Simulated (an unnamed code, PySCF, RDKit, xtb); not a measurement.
# [AlSiH2F2]−: from the formula to a structure, part 2 of 2

Only the formula [AlSiH2F2]− is given (charge -1). Aim: find the structure of lowest free energy at 298.15 K, then its properties.

xtb, the unnamed code and PySCF; isolated molecules. Earlier steps stand in the parts before.

## Step 11: c919a at CCSD(T)/def2-SVPD

The input, input.yaml:

```yaml
crystal:
  periodic: [false, false, false]
  atoms:
    - {symbol: Al, position_ang: [-1.035831, -2.915653, 0.032984]}
    - {symbol: F, position_ang: [-2.740235, -2.921544, -0.340954]}
    - {symbol: F, position_ang: [-0.325897, -4.354090, -0.653718]}
    - {symbol: Si, position_ang: [0.041673, -0.867369, -1.013636]}
    - {symbol: H, position_ang: [-0.779670, -2.832924, 1.628773]}
    - {symbol: H, position_ang: [0.760825, 0.138105, -0.098033]}
basis:
  gaussian:
    orbitals: def2-SVPD
total_charge: -1
magnetization:
  spin_polarized: true
  initial_magnetization: 2
correlation:
  method: ccsd_t
  frozen_orbitals: {Al: 5, H: 0, Si: 5, F: 1}
scf:
  omitted_lower_state_checks: [cluster_reference]
```

Launch:

```console
dft run input.yaml --threads 2 --pin off --max-ram 4350MiB --events-out events.jsonl --progress --plain --runs-dir runs
```

The program printed (excerpt; [...] marks lines left out):

```text
Warning: RAYON_NUM_THREADS=2 ignored (pool sized by the plan → 2); use --threads N
Functional definition: HF
  name "HF"
[...]
1044 factors; integrals over basis functions are off by at most 8.1e-4 eV
[...]
mean field -19884.28587856 eV, -730.7340279841 hartree, gradient 1.5e-6 eV, S^2 2.021334; 0 other end points of the search recorded, 0 dependent functions left out
12 core orbitals not correlated: weight in the atoms' cores, before any rotation towards them, 1.000 or more for the frozen orbitals, at most 0.000 for the correlated occupied ones
reference -19884.28587856 eV, -730.7340279841 hartree; 13, 11 occupied and 85, 87 virtual orbitals, 1044 factors
second order -14.94492059 eV of doubles, -0.00000000 eV of singles
cycle   1  -15.22366681 eV  change   -2.8e-1 eV  update   1.2e-1
[...]
cycle  12  -15.79616917 eV  change   -1.2e-5 eV  update   2.1e-5
perturbative correction -0.37165037 eV, -0.0136578992 hartree
Total energy: -19900.45369810 eV, -731.3281843934 hartree
Checks for a lower state left out: cluster_reference
```

Run time: 12 s. Hardware: 2 threads of Intel Xeon 6975P-C (Granite Rapids), shared host; peak memory 0.99 GiB.

## Step 12: Free energies and the winner

Energies in kcal/mol from c328; G adds the thermal terms to the CCSD(T)/def2-SVPD + MP2/def2-TZVPPD - MP2/def2-SVPD energy. The columns left of the relaxed level are at the tight-binding geometries.

| label | SMILES | spin | HF/STO-3G | r2SCAN-D4/def2-SVPD | BLYP-D3(BJ)/def2-SVPD | HF/def2-SVPD | MP2/def2-SVPD | CCSD(T)/def2-SVPD + MP2/def2-TZVPPD - MP2/def2-SVPD | G | share at equilibrium | T1 |
| --- | --- | --- | --- | --- | --- | --- | --- | --- | --- | --- | --- |
| c328 | [F][Al]([F])[SiH2-] | singlet | 0.0 | 0.0 | 0.0 | 0.0 | 0.0 | 0.0 | 0.0 | 100.0 % | 0.019 |
| c919a | [F][AlH-]([F])[SiH] | triplet | 7.1 | 23.7 | 27.0 | 2.2 | 21.3 | 24.1 | 22.3 | < 0.1 % | 0.019 |

Lowest found: c328, `[F][Al]([F])[SiH2-]`, a singlet of point group Cs. Bond lengths: Al1–F2 1.745 Å, Al1–F3 1.745 Å, Al1–Si4 2.434 Å, Si4–H5 1.549 Å, Si4–H6 1.549 Å. Angles: F2–Al1–F3 105.4°, F2–Al1–Si4 126.3°, F3–Al1–Si4 126.3°, Al1–Si4–H5 92.8°, Al1–Si4–H6 92.8°, H5–Si4–H6 95.7°.

```xyz
6

Al   -0.1756    0.4895    0.3260
F    -1.3928    1.7403    0.3290
F     0.1052    0.1117    2.0065
Si    1.2437   -0.1369   -1.5499
H     1.2776   -1.6255   -1.1245
H     0.0385   -0.2781   -2.5119
```

## Step 13: Density, orbitals and dipole (PBE0/def2-TZVPD)

The input, input.yaml:

```yaml
crystal:
  periodic: [false, false, false]
  atoms:
    - {symbol: Al, position_ang: [-0.175606, 0.489549, 0.325951]}
    - {symbol: F, position_ang: [-1.392762, 1.740337, 0.329048]}
    - {symbol: F, position_ang: [0.105248, 0.111720, 2.006515]}
    - {symbol: Si, position_ang: [1.243728, -0.136905, -1.549931]}
    - {symbol: H, position_ang: [1.277579, -1.625496, -1.124509]}
    - {symbol: H, position_ang: [0.038454, -0.278065, -2.511904]}
basis:
  gaussian: {orbitals: def2-TZVPD}
total_charge: -1
hamiltonian: {xc: pbe0}
output: {forces: true, orbitals: {seedname: orbitals}}
```

Launch:

```console
dft run input.yaml --threads 2 --pin off --max-ram 4350MiB --events-out events.jsonl --progress --plain --runs-dir runs
```

The program printed (excerpt; [...] marks lines left out):

```text
Warning: RAYON_NUM_THREADS=2 ignored (pool sized by the plan → 2); use --threads N
Functional definition: PBE0
  name "PBE0"
[...]
1086 factors; their error is unknown
[...]
mean field -19937.24592035 eV, -732.6802736224 hartree, gradient 2.3e-5 eV, S^2 0.000000; 0 other end points of the search recorded, 0 dependent functions left out
[...]
reference -19937.24596521 eV, -732.6802752709 hartree; 24, 24 occupied and 160, 160 virtual orbitals, 1086 factors
Total energy: -19937.24596521 eV, -732.6802752709 hartree
Atom 0 at    -0.175606     0.489549     0.325951 Å, force    -0.375152     0.530396     0.849759 eV/Å
Atom 1 at    -1.392762     1.740337     0.329048 Å, force     0.753163    -0.824581     0.028322 eV/Å
Atom 2 at     0.105248     0.111720     2.006515 Å, force    -0.225485     0.239371    -1.067556 eV/Å
Atom 3 at     1.243728    -0.136905    -1.549931 Å, force    -0.307637    -0.205309     0.075521 eV/Å
Atom 4 at     1.277579    -1.625496    -1.124509 Å, force    -0.012037     0.227550    -0.043324 eV/Å
Atom 5 at     0.038454    -0.278065    -2.511904 Å, force     0.167147     0.032572     0.157277 eV/Å
Dipole moment:    -0.335581     0.126514     0.422582 e Å
```

Run time: 2 s. Hardware: 2 threads of Intel Xeon 6975P-C (Granite Rapids), shared host.

## Step 14: Frequencies after a tight-binding relaxation (GFN2-xTB)

The input, start.xyz:

```xyz
6
c328
Al    -0.175606     0.489549     0.325951
F     -1.392762     1.740337     0.329048
F      0.105248     0.111720     2.006515
Si     1.243728    -0.136905    -1.549931
H      1.277579    -1.625496    -1.124509
H      0.038454    -0.278065    -2.511904
```

Launch:

```console
xtb start.xyz --gfn 2 --ohess tight --chrg -1
```

The program printed (excerpt; [...] marks lines left out):

```text
* xtb version 6.7.1
[...]
          :  # basis functions                  30          :
[...]
          :  # electrons                        24          :
[...]
          :  Hamiltonian                  GFN2-xTB          :
[...]
          :  net charge                         -1          :
          :  unpaired electrons                  0          :
[...]
   *** convergence criteria satisfied after 14 iterations ***
[...]
   *** GEOMETRY OPTIMIZATION CONVERGED AFTER 9 ITERATIONS ***
[...]
   *** convergence criteria satisfied after 3 iterations ***
[...]
         ::                     SUMMARY                     ::
         :::::::::::::::::::::::::::::::::::::::::::::::::::::
         :: total energy             -13.625203047508 Eh    ::
         :: gradient norm              0.000145908854 Eh/a0 ::
         :: HOMO-LUMO gap              2.569317133895 eV    ::
         ::.................................................::
         :: SCC energy               -13.661275822500 Eh    ::
         :: -> isotropic ES            0.153214927316 Eh    ::
         :: -> anisotropic ES         -0.001254694434 Eh    ::
         :: -> anisotropic XC         -0.003517923652 Eh    ::
         :: -> dispersion             -0.004373658035 Eh    ::
         :: repulsion energy           0.036072774992 Eh    ::
         :: add. restraining           0.000000000000 Eh    ::
         :: total charge              -1.000000000000 e     ::
         :::::::::::::::::::::::::::::::::::::::::::::::::::::
[...]
        12        2.0000           -0.1081657              -2.9433 (HOMO)
        13                         -0.0137450              -0.3740 (LUMO)
[...]
     #   Z          covCN         q      C6AA      α(0)
     1  13 Al       2.259     0.217   120.945    24.098
     2   9 F        0.671    -0.387    13.376     4.317
     3   9 F        0.671    -0.387    13.376     4.317
     4  14 Si       2.703     0.109   193.299    30.534
     5   1 H        0.893    -0.276    18.861     6.796
     6   1 H        0.893    -0.276    18.861     6.796
[...]
          | TOTAL ENERGY              -13.625203047508 Eh   |
          | TOTAL ENTHALPY            -13.600967763153 Eh   |
          | TOTAL FREE ENERGY         -13.639929374194 Eh   |
          | GRADIENT NORM               0.000145911289 Eh/α |
[...]
```

## Step 15: Electronic excitations (TD-CAM-B3LYP/def2-SVPD)

An in-house driver calls PySCF's response routines at TD-CAM-B3LYP/def2-SVPD; it has no typed input.

The program printed:

```text
coarse grid: 6664 points
cycle   1  E = -732.4414005646  dE = -2.878e-01  |g| = 8.019e-01  |ddm| = 2.309e+00
cycle   2  E = -732.3239754561  dE =  1.174e-01  |g| = 1.237e+00  |ddm| = 1.459e+00
cycle   3  E = -732.5652866321  dE = -2.413e-01  |g| = 2.899e-02  |ddm| = 6.850e-01
cycle   4  E = -732.5657671137  dE = -4.805e-04  |g| = 1.606e-02  |ddm| = 2.246e-01
cycle   5  E = -732.5658969030  dE = -1.298e-04  |g| = 3.330e-03  |ddm| = 9.140e-02
cycle   6  E = -732.5659089383  dE = -1.204e-05  |g| = 1.158e-03  |ddm| = 3.533e-02
cycle   7  E = -732.5659104389  dE = -1.501e-06  |g| = 4.516e-04  |ddm| = 1.385e-02
final grid: 57768 points
cycle   8  E = -732.6567659625  dE = -6.976e-06  |g| = 9.674e-04  |ddm| = 1.255e-02
cycle   9  E = -732.6567660171  dE = -5.457e-08  |g| = 1.031e-03  |ddm| = 2.643e-03
cycle  10  E = -732.6567661832  dE = -1.662e-07  |g| = 1.780e-04  |ddm| = 6.955e-04
cycle  11  E = -732.6567661924  dE = -9.143e-09  |g| = 3.089e-05  |ddm| = 3.958e-04
cycle  12  E = -732.6567661933  dE = -9.277e-10  |g| = 1.413e-05  |ddm| = 1.687e-04
converged SCF energy = -732.6567661933

Static polarisability (au): isotropic 87.336, principal 71.602 73.688 116.719

Singlet excitations
state   eV       nm        f      main configurations
  1   3.6576    339.0   0.19915   H->L 0.89
  2   4.4722    277.2   0.13167   H->L+1 0.84
  3   4.6810    264.9   0.00722   H->L+3 0.94
  4   5.1807    239.3   0.00345   H->L+2 0.42, H->L+4 0.27, H-1->L 0.19
  5   5.2555    235.9   0.15036   H-1->L 0.56, H->L+4 0.22, H-1->L+1 0.14
  6   5.3374    232.3   0.07685   H->L+2 0.42, H->L+4 0.37, H->L+6 0.09
  7   5.9331    209.0   0.10620   H->L+5 0.79, H-1->L+3 0.09
  8   5.9588    208.1   0.11111   H-1->L+1 0.70, H-1->L 0.12

Triplet excitations (Tamm-Dancoff, eV): 2.7036 3.7211 4.1062
```

The roots found:

| excited state | energy (eV) | strength |
| --- | --- | --- |
| 1 | 3.658 | 0.1991 |
| 2 | 4.472 | 0.1317 |
| 3 | 4.681 | 0.0072 |
| 4 | 5.181 | 0.0034 |
| 5 | 5.255 | 0.1504 |
| 6 | 5.337 | 0.0769 |
| 7 | 5.933 | 0.1062 |
| 8 | 5.959 | 0.1111 |

## Step 16: NMR shieldings (GIAO PBE0/pcSseg-1)

An in-house driver calls PySCF's response routines at GIAO PBE0/pcSseg-1; it has no typed input.

The program printed:

```text
coarse grid: 6664 points
cycle   1  E = -732.3765577872  dE = -1.861e-01  |g| = 8.551e-01  |ddm| = 2.091e+00
cycle   2  E = -732.1895452043  dE =  1.870e-01  |g| = 1.432e+00  |ddm| = 1.583e+00
cycle   3  E = -732.5002548524  dE = -3.107e-01  |g| = 5.209e-02  |ddm| = 9.839e-01
cycle   4  E = -732.5010224896  dE = -7.676e-04  |g| = 3.725e-02  |ddm| = 1.882e-01
cycle   5  E = -732.5015396394  dE = -5.171e-04  |g| = 5.739e-03  |ddm| = 6.944e-02
cycle   6  E = -732.5015499296  dE = -1.029e-05  |g| = 1.351e-03  |ddm| = 1.171e-02
cycle   7  E = -732.5015507076  dE = -7.780e-07  |g| = 3.105e-04  |ddm| = 3.246e-03
final grid: 57768 points
cycle   8  E = -732.5332212366  dE = -1.359e-05  |g| = 2.480e-03  |ddm| = 7.589e-03
cycle   9  E = -732.5332209168  dE =  3.198e-07  |g| = 2.720e-03  |ddm| = 3.395e-03
cycle  10  E = -732.5332219099  dE = -9.931e-07  |g| = 5.094e-04  |ddm| = 1.871e-03
cycle  11  E = -732.5332219464  dE = -3.652e-08  |g| = 6.155e-05  |ddm| = 4.168e-04
cycle  12  E = -732.5332219474  dE = -1.019e-09  |g| = 2.603e-05  |ddm| = 1.587e-04
cycle  13  E = -732.5332219477  dE = -2.589e-10  |g| = 6.243e-06  |ddm| = 5.266e-05
converged SCF energy = -732.5332219477

GIAO shielding tensors (ppm)
atom      isotropic    diamagn.    paramagn.     s11        s22        s33       span
  0 Al     421.963     792.876    -370.913    290.058    397.912    577.919    287.861
  1 F      283.068     473.625    -190.557    149.182    264.457    435.566    286.384
  2 F      283.069     473.948    -190.879    149.180    264.459    435.568    286.388
  3 Si     616.084     879.744    -263.660    546.482    631.363    670.408    123.926
  4 H       30.797      30.051       0.746     26.631     28.448     37.313     10.682
  5 H       30.797      29.956       0.841     26.630     28.448     37.313     10.683
```

Isotropic shieldings, averaged over atoms that the bond graph makes equivalent (absolute, not shifts):

| atoms | shielding (ppm) |
| --- | --- |
| Al1 | 422.0 |
| F2, F3 | 283.1 |
| Si4 | 616.1 |
| H5, H6 | 30.80 |

## Step 17: One electron fewer at the same geometry (PBE0/def2-TZVPD)

input.yaml, as its differences from that of step 13:

```diff
@@ -11,4 +11,3 @@
   gaussian: {orbitals: def2-TZVPD}
-total_charge: -1
-hamiltonian: {xc: pbe0}
-output: {forces: true, orbitals: {seedname: orbitals}}
+magnetization: {spin_polarized: true, initial_magnetization: 1}
+hamiltonian: {xc: {name: PBE0}}
```

Launch:

```console
dft run input.yaml --threads 2 --pin off --max-ram 4350MiB --events-out events.jsonl --progress --plain --runs-dir runs
```

The program printed:

```text
Warning: RAYON_NUM_THREADS=2 ignored (pool sized by the plan → 2); use --threads N
[... 2 set-up lines as earlier in the session ...]
  parameter a = 0.25
  parameter kappa = 0.804
  parameter beta = 0.06672455060314922
  exchange = (1 - a)*pbe_x(kappa = kappa, mu = beta*pi^2/3) + a*exact_x
  correlation = pbe_c(beta = beta)
1086 factors; their error is unknown
mean field evaluation 1: about -19929.5693 eV, gradient 3.8e1 eV
mean field evaluation 2: about -19915.1415 eV, gradient 7.9e1 eV
mean field evaluation 4: about -19934.2212 eV, gradient 1.3e0 eV
mean field evaluation 8: about -19934.2631 eV, gradient 4.9e-2 eV
mean field evaluation 16: about -19934.2631 eV, gradient 2.0e-4 eV
mean field -19934.26311983 eV, -732.5706577248 hartree, gradient 5.9e-5 eV, S^2 0.757475; 0 other end points of the search recorded, 0 dependent functions left out
reference -19934.26316212 eV, -732.5706592790 hartree; 24, 23 occupied and 160, 161 virtual orbitals, 1086 factors
Total energy: -19934.26316212 eV, -732.5706592790 hartree
```

Wall time 3.3 s (2 threads of Intel Xeon 6975P-C (Granite Rapids), shared host); peak memory 0.51 GiB.

Difference from the parent: 2.98 eV.

## Step 18: The triplet at the same geometry (PBE0/def2-TZVPD)

input.yaml, as its differences from that of step 17:

```diff
@@ -1 +1,3 @@
+basis:
+  gaussian: {orbitals: def2-TZVPD}
 crystal:
@@ -9,5 +11,4 @@
     - {symbol: H, position_ang: [0.038454, -0.278065, -2.511904]}
-basis:
-  gaussian: {orbitals: def2-TZVPD}
-magnetization: {spin_polarized: true, initial_magnetization: 1}
+total_charge: -1
+magnetization: {spin_polarized: true, initial_magnetization: 2}
 hamiltonian: {xc: {name: PBE0}}
```

Launch:

```console
dft run input.yaml --threads 2 --pin off --max-ram 4350MiB --events-out events.jsonl --progress --plain --runs-dir runs
```

The program printed (excerpt; [...] marks lines left out):

```text
Warning: RAYON_NUM_THREADS=2 ignored (pool sized by the plan → 2); use --threads N
[... 7 set-up lines as earlier in the session ...]
1086 factors; their error is unknown
mean field evaluation 1: about -19933.3823 eV, gradient 1.0e1 eV
mean field evaluation 2: about -19933.9558 eV, gradient 9.4e0 eV
mean field evaluation 4: about -19934.6357 eV, gradient 1.5e0 eV
mean field evaluation 8: about -19934.6567 eV, gradient 9.2e-2 eV
mean field evaluation 16: about -19934.6899 eV, gradient 2.8e-4 eV
mean field -19934.68985802 eV, -732.5863400641 hartree, gradient 5.3e-5 eV, S^2 2.006398; 2 other end points of the search recorded, 0 dependent functions left out
reference -19934.68990595 eV, -732.5863418257 hartree; 25, 23 occupied and 159, 161 virtual orbitals, 1086 factors
Total energy: -19934.68990595 eV, -732.5863418257 hartree
```

Wall time 3.9 s (2 threads of Intel Xeon 6975P-C (Granite Rapids), shared host); peak memory 0.52 GiB.

It lies 2.56 eV above the singlet.

## Step 19: Stability of the closed-shell solution (PBE0/def2-SVP)

The input, run.py:

```python
from pyscf import gto, dft

mol = gto.Mole()
mol.atom = '''
Al    -0.175606     0.489549     0.325951
F     -1.392762     1.740337     0.329048
F      0.105248     0.111720     2.006515
Si     1.243728    -0.136905    -1.549931
H      1.277579    -1.625496    -1.124509
H      0.038454    -0.278065    -2.511904
'''
mol.charge = -1
mol.verbose = 3
mol.basis = 'def2-svp'
mol.max_memory = 3100
mol.spin = 0
mol.build()

myscf = dft.RKS(mol)
myscf.xc = 'pbe0'
myscf = myscf.density_fit(auxbasis='def2-universal-jkfit')
myscf.grids.level = 3
myscf.max_cycle = 100
myscf.kernel()
if not myscf.converged:
    myscf = myscf.newton().run(myscf.mo_coeff, myscf.mo_occ)

etot = myscf.e_tot
print(f'total energy: {etot:.8f} hartree')
mo_i, mo_e, stable_i, stable_e = myscf.stability(internal=True, external=True, return_status=True)
print('stable: internal', stable_i, 'external', stable_e)
```

Launch:

```console
OMP_NUM_THREADS=2 python run.py
```

The program printed:

```text
converged SCF energy = -732.231104364317
total energy: -732.23110436 hartree
<class 'pyscf.df.df_jk.DFRKS'> wavefunction is stable in the internal stability analysis
<class 'pyscf.df.df_jk.DFRKS'> wavefunction is stable in the real -> complex stability analysis
<class 'pyscf.df.df_jk.DFRKS'> wavefunction is stable in the RHF/RKS -> UHF/UKS stability analysis
stable: internal True external True
```

## Step 20: Summary of results

What follows sums up all 2 parts.

| quantity | value |
| --- | --- |
| lowest structure found | [F][Al]([F])[SiH2-], singlet, Cs |
| next finalist | [F][AlH-]([F])[SiH], triplet, 22.3 kcal/mol higher in G |
| share at equilibrium, among the finalists | 100.0 % |
| funnel | 24 starts, 12 minima at GFN2-xTB, 13 screening runs, 3 relaxed, 2 ranked |
| harmonic wavenumbers, lowest and highest (BLYP-D3(BJ)/def2-SVPD) | 109 and 1902 cm⁻¹ |
| rotational constants, same geometry | 0.2155, 0.07986, 0.05922 cm⁻¹ |
| HOMO energy (PBE0/def2-TZVPD) | -1.18 eV |
| LUMO energy (PBE0/def2-TZVPD) | 3.06 eV |
| HOMO–LUMO gap (to an unbound level, set by the basis) (PBE0/def2-TZVPD) | 4.24 eV |
| lowest excitation (TD-CAM-B3LYP/def2-SVPD) | 3.66 eV (f = 0.199) |
| lowest triplet excitation, same level, Tamm-Dancoff | 2.70 eV |
| vertical detachment energy | 2.98 eV |
| vertical triplet less singlet | +2.56 eV |

What this shows: `[F][Al]([F])[SiH2-]` comes out lowest. The margin of 22.3 kcal/mol over the next finalist is beyond the usual error of the last level; it says nothing of structures that weren't ranked. HF/STO-3G, r2SCAN-D4/def2-SVPD, BLYP-D3(BJ)/def2-SVPD, HF/def2-SVPD and MP2/def2-SVPD already put its bonding pattern lowest among the structures in one piece. In an anion, excitations above the detachment energy lie in the continuum and hang on the basis, so they needn't be bound states. Lowest found is not proven lowest: the search is finite, and each finalist counts with one conformer. Patterns outside the rules of the enumeration were met only by chance.
